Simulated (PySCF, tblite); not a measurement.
# C5H9F3SeSi: geometry, infrared bands and NMR shifts

Aim: predict the infrared bands and NMR shifts of C5H9F3SeSi (`C=C(C)C(F)(F)C[Se][SiH2]F`).

The runs use tblite 0.8.0 and PySCF 2.14.0, with density-fitted response routines of our own; the level of theory stands in each step. All values are computed, except where a source is named. Atoms count from 0, in the outputs and in this text.

## (1) The starting structure

19 atoms, charge 0, multiplicity 1; geometry from: force field or distance geometry start.

Bonds of the start (Å): C0–C1 1.33, C1–C2 1.50, C1–C3 1.49, C3–F4 1.40, C3–F5 1.39, C3–C6 1.50, C6–Se7 1.97, Se7–Si8 2.28, Si8–F9 1.67, C0–H10 1.09, C0–H11 1.10, C2–H12 1.09, C2–H13 1.13, C2–H14 1.10, C6–H15 1.09, C6–H16 1.11, Si8–H17 1.46, Si8–H18 1.46.

## (2) Geometry optimisation with GFN2-xTB

The job: settings as JSON, then the geometry in Å.

```
{"job": {"kind": "relax", "xc": "GFN2-xTB", "basis": "xTB"}, "charge": 0, "multiplicity": 1}
C     -1.630600     1.173000     1.004200
C     -1.392800     0.540100    -0.138100
C     -2.420000    -0.473100    -0.550700
C     -0.167900     0.776800    -0.960300
F      0.603400     1.777400    -0.362400
F     -0.507000     1.133900    -2.254900
C      0.572800    -0.524700    -1.046000
Se     1.021900    -1.026600     0.804500
Si     3.147400    -0.368600     1.308300
F      3.334900    -0.562500     2.957700
H     -0.967100     1.929200     1.424300
H     -2.554200     0.952500     1.557400
H     -1.882600    -1.400100    -0.763800
H     -2.802400    -0.097600    -1.546900
H     -3.236200    -0.586500     0.183400
H      0.024100    -1.352400    -1.491700
H      1.510000    -0.370100    -1.619000
H      3.231100     1.031700     0.898700
H      4.105400    -1.203100     0.587600
```

Started as:

```sh
$ OMP_NUM_THREADS=1 python probes_run.py task.json out
```

This one command runs all jobs of the session in turn.

Standard output:

```text
step      E/eV     max force
  0    -937.35406    2.007
  1    -937.60312    1.171
  2    -937.74319    1.060
  3    -937.80360    0.980
  4    -937.84861    0.376
  5    -937.87037    0.333
  6    -937.89957    0.345
  7    -937.91613    0.300
  8    -937.93002    0.208
  9    -937.93746    0.196
 10    -937.94296    0.194
 11    -937.94803    0.180
 12    -937.95374    0.146
 13    -937.95952    0.171
 14    -937.96469    0.179
 15    -937.96882    0.165
 16    -937.97227    0.124
 17    -937.97541    0.118
 18    -937.97831    0.120
 19    -937.98094    0.130
 20    -937.98334    0.126
 21    -937.98559    0.093
 22    -937.98763    0.111
 23    -937.98933    0.092
 24    -937.99071    0.083
 25    -937.99180    0.081
 26    -937.99272    0.086
 27    -937.99371    0.093
 28    -937.99496    0.091
 29    -937.99642    0.111
 30    -937.99772    0.092
 31    -937.99864    0.058
 32    -937.99928    0.066
 33    -937.99990    0.074
 34    -938.00063    0.084
 35    -938.00139    0.068
 36    -938.00216    0.066
 37    -938.00307    0.087
 38    -938.00421    0.125
 39    -938.00538    0.106
 40    -938.00631    0.066
 41    -938.00707    0.059
 42    -938.00796    0.124
 43    -938.00916    0.159
 44    -938.01053    0.129
 45    -938.01181    0.085
 46    -938.01301    0.080
 47    -938.01434    0.141
 48    -938.01586    0.158
 49    -938.01731    0.099
 50    -938.01848    0.073
 51    -938.01948    0.102
 52    -938.02025    0.189
 53    -938.02137    0.130
 54    -938.02217    0.042
 55    -938.02244    0.045
 56    -938.02275    0.048
 57    -938.02307    0.054
 58    -938.02341    0.041
 59    -938.02367    0.039
 60    -938.02393    0.045
 61    -938.02432    0.057
 62    -938.02492    0.067
 63    -938.02568    0.059
 64    -938.02635    0.059
 65    -938.02689    0.060
 66    -938.02754    0.063
 67    -938.02841    0.081
 68    -938.02928    0.087
 69    -938.02989    0.051
 70    -938.03017    0.047
 71    -938.03041    0.042
 72    -938.03071    0.047
 73    -938.03140    0.065
 74    -938.03192    0.058
 75    -938.03243    0.050
 76    -938.03284    0.048
 77    -938.03321    0.066
 78    -938.03354    0.069
 79    -938.03386    0.054
 80    -938.03416    0.042
 81    -938.03449    0.049
 82    -938.03498    0.075
 83    -938.03554    0.090
 84    -938.03640    0.093
 85    -938.03718    0.050
 86    -938.03773    0.053
 87    -938.03814    0.067
 88    -938.03892    0.087
 89    -938.04009    0.125
 90    -938.04159    0.146
 91    -938.04340    0.125
 92    -938.04639    0.129
 93    -938.04894    0.115
 94    -938.05038    0.209
 95    -938.05094    0.270
 96    -938.05356    0.078
 97    -938.05480    0.060
 98    -938.05724    0.085
 99    -938.05769    0.056
100    -938.05825    0.044
101    -938.05906    0.068
102    -938.05972    0.077
103    -938.06041    0.068
104    -938.06119    0.060
105    -938.06190    0.055
106    -938.06242    0.059
107    -938.06285    0.061
108    -938.06332    0.048
109    -938.06383    0.048
110    -938.06430    0.057
111    -938.06473    0.063
112    -938.06525    0.065
113    -938.06604    0.061
114    -938.06690    0.067
115    -938.06780    0.075
116    -938.06847    0.060
117    -938.06892    0.044
118    -938.06931    0.060
119    -938.06973    0.055
120    -938.07024    0.050
121    -938.07068    0.063
122    -938.07105    0.041
123    -938.07139    0.030
124    -938.07159    0.034
125    -938.07175    0.030
126    -938.07190    0.031
127    -938.07200    0.028
128    -938.07207    0.022
129    -938.07214    0.015
130    -938.07219    0.014
131    -938.07222    0.012
132    -938.07224    0.009
```

Relaxation path: (not every step is listed)

| step | energy from step 0 (eV) | largest force (eV/Å) |
| --- | --- | --- |
| 0 | 0.0000 | 2.0068 |
| 1 | -0.2491 | 1.1714 |
| 2 | -0.3891 | 1.0599 |
| 3 | -0.4495 | 0.9796 |
| 4 | -0.4946 | 0.3758 |
| 5 | -0.5163 | 0.3328 |
| 6 | -0.5455 | 0.3446 |
| 7 | -0.5621 | 0.2996 |
| 8 | -0.5760 | 0.2075 |
| 19 | -0.6269 | 0.1297 |
| 30 | -0.6437 | 0.0918 |
| 41 | -0.6530 | 0.0594 |
| 52 | -0.6662 | 0.1893 |
| 63 | -0.6716 | 0.0589 |
| 74 | -0.6779 | 0.0577 |
| 85 | -0.6831 | 0.0495 |
| 96 | -0.6995 | 0.0784 |
| 107 | -0.7088 | 0.0612 |
| 118 | -0.7152 | 0.0597 |
| 127 | -0.7179 | 0.0282 |
| 128 | -0.7180 | 0.0225 |
| 129 | -0.7181 | 0.0145 |
| 130 | -0.7181 | 0.0136 |
| 131 | -0.7182 | 0.0116 |
| 132 | -0.7182 | 0.0092 |

Distances of close pairs at the start and the end, largest changes first:

| bond | before (Å) | after (Å) | change (Å) |
| --- | --- | --- | --- |
| Si8–F9 | 1.671 | 1.603 | -0.069 |
| C2–H13 | 1.131 | 1.089 | -0.043 |
| C3–F4 | 1.398 | 1.371 | -0.027 |
| C0–H11 | 1.099 | 1.076 | -0.023 |
| C3–C6 | 1.500 | 1.521 | +0.021 |
| C2–H14 | 1.104 | 1.086 | -0.018 |
| C6–H16 | 1.109 | 1.092 | -0.018 |
| C1–C3 | 1.494 | 1.511 | +0.017 |

The final coordinates are the input of the step that follows.

## (3) Harmonic vibrations with GFN2-xTB

The job: settings as JSON, then the geometry in Å.

```
{"job": {"kind": "ir", "xc": "GFN2-xTB", "basis": "xTB"}, "charge": 0, "multiplicity": 1}
C     -1.363742     1.314026     1.000709
C     -1.272728     0.543288    -0.070255
C     -2.342819    -0.397515    -0.525705
C     -0.037977     0.554161    -0.940918
F      0.880533     1.465581    -0.489211
F     -0.361230     1.004992    -2.198001
C      0.648720    -0.795059    -1.088829
Se     1.060154    -1.616279     0.649667
Si     2.657855    -0.135362     1.310966
F      3.552832    -0.958246     2.355179
H     -0.572758     1.979799     1.297509
H     -2.245703     1.303171     1.616241
H     -2.054967    -1.426218    -0.303467
H     -2.497692    -0.306605    -1.599350
H     -3.274429    -0.182605    -0.011602
H     -0.004917    -1.478945    -1.629795
H      1.576141    -0.663814    -1.649326
H      2.111562     0.969697     2.072881
H      3.531361     0.175067     0.195846
```

Standard output:

```text
mode    cm-1     km/mol
  1      26.6      0.36
  2      47.2      0.72
  3      58.8      5.93
  4      76.1      3.95
  5      93.7      2.80
  6     130.3      3.40
  7     168.1      3.14
  8     178.3      1.36
  9     228.7      1.12
 10     258.0      4.60
 11     293.6      7.73
 12     356.2      4.58
 13     381.0     47.22
 14     407.2      6.35
 15     472.5     65.19
 16     473.4     15.06
 17     488.4      3.11
 18     565.9     17.77
 19     581.2     26.08
 20     635.3      4.74
 21     707.3    350.02
 22     717.3     18.75
 23     727.5    228.81
 24     732.8     36.61
 25     817.8      5.30
 26     835.4    239.18
 27     912.2     17.50
 28     950.3      6.26
 29     962.2    126.87
 30    1016.1     98.42
 31    1025.6     30.80
 32    1046.6      2.98
 33    1109.2     69.39
 34    1149.7     48.53
 35    1195.6      3.66
 36    1280.3      8.34
 37    1392.7     10.10
 38    1410.0      9.06
 39    1411.6      6.19
 40    1472.0      8.43
 41    1473.5      5.88
 42    1724.4      8.86
 43    2358.6    209.48
 44    2370.5    165.64
 45    2967.8      7.38
 46    2988.6     18.85
 47    2997.6      2.23
 48    3028.4      8.10
 49    3063.5     13.52
 50    3120.6      4.15
 51    3149.6     17.61
```

The strongest bands and the atoms that carry them (share of the mass-weighted mode):

| cm⁻¹ | km/mol | atoms |
| --- | --- | --- |
| 707 | 350.0 | H17 52 %, H18 37 % |
| 728 | 228.8 | H18 45 %, H17 43 % |
| 835 | 239.2 | F9 59 %, Si8 40 % |
| 962 | 126.9 | C3 46 %, H15 19 %, F4 11 % |
| 1016 | 98.4 | C3 40 %, F5 12 %, H16 11 % |
| 1109 | 69.4 | C3 69 %, C6 14 % |
| 2359 | 209.5 | H18 95 % |
| 2370 | 165.6 | H17 96 % |

## (4) NMR shieldings: PBE0/pcSseg-1

Same as in step 3 but for these lines:

```diff
@@ -1,2 +1,2 @@
-{"job": {"kind": "ir", "xc": "GFN2-xTB", "basis": "xTB"}, "charge": 0, "multiplicity": 1}
+{"job": {"kind": "nmr", "xc": "PBE0", "basis": "pcSseg-1"}, "charge": 0, "multiplicity": 1}
 C     -1.363742     1.314026     1.000709
```

With the program's defaults for keys left out, this is: GIAO PBE0/pcSseg-1 NMR shielding, non-relativistic, gas phase.

Standard output:

```text
coarse grid: 77792 points
cycle   1  E = -3185.1998103227  dE =  1.576e-01  |g| = 1.102e+00  |ddm| = 4.072e+00
cycle   2  E = -3185.0461193211  dE =  1.537e-01  |g| = 1.407e+00  |ddm| = 1.495e+00
cycle   3  E = -3185.3420712407  dE = -2.960e-01  |g| = 2.226e-01  |ddm| = 1.037e+00
cycle   4  E = -3185.3489389990  dE = -6.868e-03  |g| = 7.945e-02  |ddm| = 2.127e-01
cycle   5  E = -3185.3502610311  dE = -1.322e-03  |g| = 2.589e-02  |ddm| = 8.826e-02
cycle   6  E = -3185.3504114378  dE = -1.504e-04  |g| = 5.847e-03  |ddm| = 2.470e-02
cycle   7  E = -3185.3504188323  dE = -7.394e-06  |g| = 1.393e-03  |ddm| = 5.811e-03
final grid: 164200 points
cycle   8  E = -3185.3504008007  dE =  1.865e-07  |g| = 1.882e-03  |ddm| = 3.495e-03
cycle   9  E = -3185.3504000841  dE =  7.167e-07  |g| = 2.725e-03  |ddm| = 3.313e-03
cycle  10  E = -3185.3504014580  dE = -1.374e-06  |g| = 1.958e-04  |ddm| = 1.998e-03
cycle  11  E = -3185.3504014645  dE = -6.509e-09  |g| = 4.457e-05  |ddm| = 1.835e-04
cycle  12  E = -3185.3504014649  dE = -4.493e-10  |g| = 9.632e-06  |ddm| = 4.375e-05
converged SCF energy = -3185.3504014649

GIAO shielding tensors (ppm)
atom      isotropic    diamagn.    paramagn.     s11        s22        s33       span
  0 C       61.889     252.502    -190.613    -49.129     71.439    163.358    212.487
  1 C       40.032     266.758    -226.726    -76.253     49.776    146.573    222.825
  2 C      167.133     245.637     -78.504    154.556    159.251    187.592     33.036
  3 C       56.582     241.809    -185.227     44.260     54.408     71.079     26.819
  4 F      304.122     478.440    -174.318    218.519    331.324    362.523    144.003
  5 F      284.872     474.445    -189.572    193.783    310.300    350.535    156.752
  6 C      151.743     253.970    -102.228    128.070    152.586    174.572     46.501
  7 Se    1960.944    3003.300   -1042.356   1628.892   1805.096   2448.845    819.953
  8 Si     330.591     876.545    -545.954    288.703    325.081    377.989     89.286
  9 F      372.339     462.390     -90.050    346.130    357.790    413.098     66.968
 10 H       25.876      32.645      -6.768     21.842     24.501     31.285      9.443
 11 H       26.038      30.736      -4.698     22.798     25.035     30.281      7.483
 12 H       29.872      30.075      -0.204     24.628     31.272     33.715      9.087
 13 H       29.773      28.507       1.266     24.804     29.094     35.421     10.617
 14 H       29.756      28.615       1.141     25.290     27.670     36.309     11.019
 15 H       29.009      31.968      -2.960     24.096     27.196     35.734     11.638
 16 H       28.593      31.599      -3.006     22.600     27.758     35.421     12.821
 17 H       25.880      30.055      -4.176     20.731     26.203     30.705      9.974
 18 H       25.919      29.271      -3.352     21.647     25.098     31.010      9.363
```

Wall time 74 s (1 thread of Arm Neoverse V1, shared host); peak memory 1.1 GiB.

Shifts follow as δ = σ(reference) − σ, with reference shieldings (ppm) from runs at the same level and on the same kind of geometry: ¹H TMS 31.72, ¹³C TMS 186.9, ²⁹Si TMS 349.2, ¹⁹F CFCl3 170.9, ⁷⁷Se Me2Se 1758. The references are single molecules in the gas phase, so shifts against H2O, NH3, PH3, H3PO4 or CFCl3 are not on the usual liquid scales and can be off by tens of ppm. Atoms listed in one row are averaged.

| atoms | environment | σ (ppm) | δ (ppm) |
| --- | --- | --- | --- |
| C1 | fully substituted alkene carbon | 40.0 | 146.9 |
| C3 | allylic fully substituted sp3 carbon bonded to 2 F | 56.6 | 130.3 |
| C0 | terminal =CH2 carbon | 61.9 | 125.0 |
| C6 | sp3 CH2 bonded to Se | 151.7 | 35.2 |
| C2 | allylic methyl carbon | 167.1 | 19.8 |
| H10 | hydrogen on a terminal =CH2 carbon | 25.88 | 5.84 |
| H17, H18 | hydrogen on a silicon bonded to F, Se | 25.90 | 5.82 |
| H11 | hydrogen on a terminal =CH2 carbon | 26.04 | 5.68 |
| H15, H16 | hydrogen on an sp3 CH2 bonded to Se | 28.80 | 2.92 |
| H12, H13, H14 | hydrogen on an allylic methyl carbon | 29.80 | 1.92 |
| F4, F5 | fluorine of a CF2 group | 294.5 | -123.6 |
| F9 | fluorine bonded to Si | 372.3 | -201.4 |
| Se7 | selenium bonded to C, Si | 1961 | -203 |
| Si8 | silicon bonded to F, Se, 2 H | 330.6 | 18.6 |

The run also stored atomic charges by several schemes (e):

| atoms | Mulliken | IAO | Hirshfeld | ESP fit |
| --- | --- | --- | --- | --- |
| C0 | 0.00 | -0.30 | -0.10 | -0.54 |
| C1 | -0.49 | -0.01 | -0.02 | 0.22 |
| C2 | -0.14 | -0.43 | -0.12 | -0.66 |
| C3 | 0.59 | 0.56 | 0.18 | 0.54 |
| F4, F5 | -0.30 | -0.30 | -0.09 | -0.21 |
| C6 | -0.30 | -0.40 | -0.10 | -0.80 |
| Se7 | -0.34 | -0.11 | -0.03 | -0.12 |
| Si8 | 0.94 | 0.98 | 0.37 | 0.56 |
| F9 | -0.42 | -0.54 | -0.21 | -0.28 |

Mayer bond orders: C0–C1 1.99, C1–C2 1.03, C1–C3 0.95, C3–F4 0.90, C3–F5 0.92, C3–C6 0.99, C6–Se7 1.03, Se7–Si8 0.91, Si8–F9 0.92.

## (5) What came out

| quantity | value |
| --- | --- |
| strongest single infrared mode (GFN2-xTB) | 707 cm⁻¹, 350 km/mol |
| zero-point energy (GFN2-xTB) | 80.1 kcal/mol |
| ¹³C shifts against TMS (PBE0/pcSseg-1) | 146.9, 130.3, 125.0, 35.2, 19.8 ppm |
| ¹H shifts against TMS (PBE0/pcSseg-1, means over atoms taken as alike) | 5.84, 5.82, 5.68, 2.92, 1.92 ppm |
| ¹⁹F shifts against CFCl3 (PBE0/pcSseg-1, means over atoms taken as alike) | -123.6, -201.4 ppm |
| ⁷⁷Se shifts against Me2Se (PBE0/pcSseg-1) | -203 ppm |
| ²⁹Si shifts against TMS (PBE0/pcSseg-1) | 18.6 ppm |

**Reading.** The optimisation took 132 steps and gained 0.718 eV; among the close pairs (by a distance rule), Si8–F9 changed most, from 1.671 to 1.603 Å. All 51 modes are real, so the xTB geometry is a minimum. The strongest single mode, at 707 cm⁻¹, moves mainly H17 and H18. GFN2-xTB is a fitted tight-binding method: band positions and strengths are rough. Its intensities can rank the bands wrongly. The most deshielded carbon is C1 (fully substituted alkene carbon), at 146.9 ppm: as expected for a trigonal carbon in a double bond. At PBE0/pcSseg-1: The widest tensor belongs to Se7: span 820 ppm, with a paramagnetic part of -1042 ppm. Spin-orbit coupling is left out, which matters for shieldings and couplings at and beside the heavy atoms.
